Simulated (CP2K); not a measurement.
# GaClF (SMILES [F][Ga][Cl]): PM3

What is the energy change on altering one bond length of GaClF at PM3? 

The calculation is run with CP2K 2026.2.

1 further run of the same task is left out (set aside as unsound or not needed).

### Step 1. The system as given

The species is GaClF (3 atoms), meant as a doublet with charge 0. As SMILES, `[F][Ga][Cl]`. The shape is that of a PBE0-D4/def2-TZVP optimisation.

Bond lengths: F1–Ga2 1.758 Å, Ga2–Cl3 2.157 Å. Angles: F1–Ga2–Cl3 117.7°.

### Step 2. Energy and gradient at PM3

File molecule.inp:

```
&GLOBAL
  PROJECT_NAME molecule
  RUN_TYPE ENERGY_FORCE
  PRINT_LEVEL MEDIUM
&END
&FORCE_EVAL
  METHOD QUICKSTEP
  &DFT
    MULTIPLICITY 2
    UKS T
    &QS
      METHOD PM3
      EPS_DEFAULT 1.0E-10
      &SE
        &COULOMB
          CUTOFF [angstrom] 50
          RC_RANGE [angstrom] 0
        &END
        &EXCHANGE
          CUTOFF [angstrom] 50
          RC_RANGE [angstrom] 0
        &END
      &END
    &END
    # isolated system
    &POISSON
      PERIODIC NONE
      POISSON_SOLVER ANALYTIC
    &END
    &SCF
      SCF_GUESS ATOMIC
      EPS_SCF 1.0E-07
      MAX_SCF 100
      ADDED_MOS 2
      &DIAGONALIZATION
        ALGORITHM STANDARD
      &END
      &MIXING
        METHOD DIRECT_P_MIXING
        ALPHA 0.4
      &END
    &END
    # extra output
    &PRINT
      &MOMENTS
        PERIODIC F
        REFERENCE COM
        MAX_MOMENT 1
      &END
      &MO ON
        ENERGIES T
        OCCUPATION_NUMBERS T
        NDIGITS 6
        &EACH
          QS_SCF 0
        &END
        ADD_LAST NUMERIC
      &END
      &HIRSHFELD OFF
      &END
    &END
  &END
  &SUBSYS
    # box in angstrom
    &CELL
      ABC 18.8 17.7 17.4
      PERIODIC NONE
    &END
    &COORD
      UNIT bohr
      F     -2.6854898     0.5591700    -1.4263653
      Ga     0.1254778     1.2275661     0.2120273
      Cl     2.5396029    -1.9091903     1.1892047
    &END
    &TOPOLOGY
      &CENTER_COORDINATES
      &END
    &END
  &END
  &PRINT
    &FORCES ON
    &END
  &END
&END
```

Command:

```bash
$ OMP_NUM_THREADS=1 cp2k.psmp -i molecule.inp > molecule.out 2>&1
```

The log of the run:

```text
CP2K| version string:                                       CP2K version 2026.2
[...]
 GLOBAL| Method name                                                        CP2K
[...]
 GLOBAL| Run type                                                   ENERGY_FORCE
[...]
                             - Atoms:                                          3
[...]
                             - Spherical basis functions:                     12
[...]
 Number of electrons:                                                          9
[...]
     1 P_Mix/Diag. 0.40E+00    0.0     0.54910381       -28.5263301454 -2.85E+01
[...]
    35 DIIS/Diag.  0.73E-07    0.0     0.00000010       -30.0621695243 -1.46E-13
  *** SCF run converged in    35 steps ***
  Core-core repulsion energy [eV]:                            450.21580673619286
  Core Hamiltonian energy [eV]:                             -1356.89856566688763
  Two-electron integral energy [eV]:                          177.29904888902266
  Electronic energy [eV]:                                   -1268.24904122237626
  Total energy [eV]:                                         -818.03323448618335
  Atomic reference energy [eV]:                               814.95242733903899
  Heat of formation [kcal/mol]:                               -71.04510620646994
[...]
 SE_DIPOLE| Moment [Debye]         -0.79361356      -2.91842025      -0.77881362
 SE_DIPOLE| Derivative [a.u.]       0.00000000       0.00000000       0.00000000
 ENERGY| Total FORCE_EVAL ( QS ) energy [hartree]            -30.062169524284958
 FORCES| Atomic forces [hartree/bohr]
 FORCES|   Atom     x               y               z               |f|
 FORCES|      1  6.92201094E-03  1.65848527E-03  4.03599869E-03   8.18254816E-03
 FORCES|      2 -7.36395841E-03 -1.09891937E-03 -4.21658775E-03   8.55658341E-03
 FORCES|      3  4.41947467E-04 -5.59565894E-04  1.80589064E-04   7.35556907E-04
 FORCES| Sum    -5.55111512E-17  0.00000000E+00  0.00000000E+00
 FORCES| Total atomic force                                       5.55111512E-17
[...]
```

Run time: 0.98 s. Hardware: 1 thread of Intel Xeon 6975P-C (Granite Rapids), shared host; peak memory 0.18 GiB.

### Step 3. The distorted shape, same level

File molecule.inp:

```
&GLOBAL
  PROJECT molecule
  RUN_TYPE ENERGY_FORCE
  PRINT_LEVEL MEDIUM
&END GLOBAL

&FORCE_EVAL
  METHOD QS
  &DFT
    MULTIPLICITY 2
    SPIN_POLARIZED T
    &QS
      METHOD PM3
      EPS_DEFAULT 1.0E-10
      &SE
        &COULOMB
          CUTOFF [angstrom] 50
          RC_RANGE [angstrom] 0
        &END COULOMB
        &EXCHANGE
          CUTOFF [angstrom] 50
          RC_RANGE [angstrom] 0
        &END EXCHANGE
      &END SE
    &END QS
    &POISSON
      PERIODIC NONE
      POISSON_SOLVER ANALYTIC
    &END POISSON
    &SCF
      SCF_GUESS ATOMIC
      EPS_SCF 1.0E-07
      MAX_SCF 100
      ADDED_MOS 2
      &DIAGONALIZATION
        ALGORITHM STANDARD
      &END DIAGONALIZATION
      &MIXING
        METHOD DIRECT_P_MIXING
        ALPHA 0.4
      &END MIXING
    &END SCF
    &PRINT
      &MOMENTS
        PERIODIC F
        REFERENCE COM
        MAX_MOMENT 1
      &END MOMENTS
      &MO ON
        ENERGIES T
        OCCUPATION_NUMBERS T
        NDIGITS 6
        &EACH
          QS_SCF 0
        &END EACH
        ADD_LAST NUMERIC
      &END MO
      &HIRSHFELD OFF
      &END HIRSHFELD
    &END PRINT
  &END DFT
  &SUBSYS
    &CELL
      ABC 19.2 18.2 17.6
      PERIODIC NONE
    &END CELL
    &COORD
      UNIT bohr
      F     -3.5304544     1.6570612    -1.7683849
      Ga    -0.7194868     2.3254573    -0.1299924
      Cl     2.5396029    -1.9091903     1.1892047
    &END COORD
    &TOPOLOGY
      &CENTER_COORDINATES
      &END CENTER_COORDINATES
    &END TOPOLOGY
  &END SUBSYS
  &PRINT
    &FORCES ON
    &END FORCES
  &END PRINT
&END FORCE_EVAL
```

Command:

```bash
$ OMP_NUM_THREADS=1 cp2k.psmp -i molecule.inp -o molecule.out
```

The log of the run:

```text
CP2K| version string:                                       CP2K version 2026.2
[...]
 GLOBAL| Method name                                                        CP2K
[...]
 GLOBAL| Run type                                                   ENERGY_FORCE
[...]
                             - Atoms:                                          3
[...]
                             - Spherical basis functions:                     12
[...]
 Number of electrons:                                                          9
[...]
     1 P_Mix/Diag. 0.40E+00    0.0     0.60304140       -28.5562823227 -2.86E+01
[...]
    78 DIIS/Diag.  0.72E-07    0.0     0.00000010       -30.0187497966 -3.91E-14
  *** SCF run converged in    78 steps ***
  Core-core repulsion energy [eV]:                            393.25958991366332
  Core Hamiltonian energy [eV]:                             -1354.94035332242970
  Two-electron integral energy [eV]:                          289.65807959919761
  Electronic energy [eV]:                                   -1210.11131352283087
  Total energy [eV]:                                         -816.85172360916761
  Atomic reference energy [eV]:                               814.95242733903899
  Heat of formation [kcal/mol]:                               -43.79881595442111
[...]
 SE_DIPOLE| Moment [Debye]         -2.83388768      -0.94895968      -1.68362489
 SE_DIPOLE| Derivative [a.u.]       0.00000000       0.00000000       0.00000000
 ENERGY| Total FORCE_EVAL ( QS ) energy [hartree]            -30.018749796598712
 FORCES| Atomic forces [hartree/bohr]
 FORCES|   Atom     x               y               z               |f|
 FORCES|      1 -1.37839249E-02 -3.90634294E-03 -8.10690620E-03   1.64614103E-02
 FORCES|      2  3.76137499E-02 -2.65142037E-02  1.78154526E-02   4.93476193E-02
 FORCES|      3 -2.38298250E-02  3.04205467E-02 -9.70854638E-03   3.98437710E-02
 FORCES| Sum    -1.11022302E-16  5.55111512E-17 -1.11022302E-16
 FORCES| Total atomic force                                       1.66533454E-16
[...]
```

It took 1 s on 1 thread of Intel Xeon 6975P-C (Granite Rapids), shared host; peak memory 0.19 GiB.

### Step 4. Summary of results

Level: PM3.

| quantity | value |
| --- | --- |
| first shape: total energy | -30.06217 Eh |
| first shape: dipole moment | 3.12 D |
| first shape: HOMO energy (highest over α and β) | -10.37 eV |
| first shape: LUMO energy (lowest over α and β) | -3.48 eV |
| first shape: heat of formation | -71.0 kcal/mol |
| first shape: largest force on an atom | 0.440 eV/Å |
| distorted shape: total energy | -30.01875 Eh |
| distorted shape: dipole moment | 3.43 D |
| distorted shape: HOMO energy (highest over α and β) | -10.59 eV |
| distorted shape: LUMO energy (lowest over α and β) | -4.17 eV |
| distorted shape: heat of formation at this unrelaxed shape | -43.8 kcal/mol |
| distorted shape: largest force on an atom | 2.538 eV/Å |
| energy change with the Ga2–Cl3 bond stretched from 2.157 to 2.913 Å | 1.182 eV |

What this shows: With the Ga2–Cl3 bond stretched from 2.157 to 2.913 Å the energy rises by 1.18 eV (114 kJ/mol). The first shape isn't relaxed at this level, so the change isn't measured from a minimum. The largest force (first shape) is 0.44 eV/Å: the shape isn't a stationary point for this species at this level.
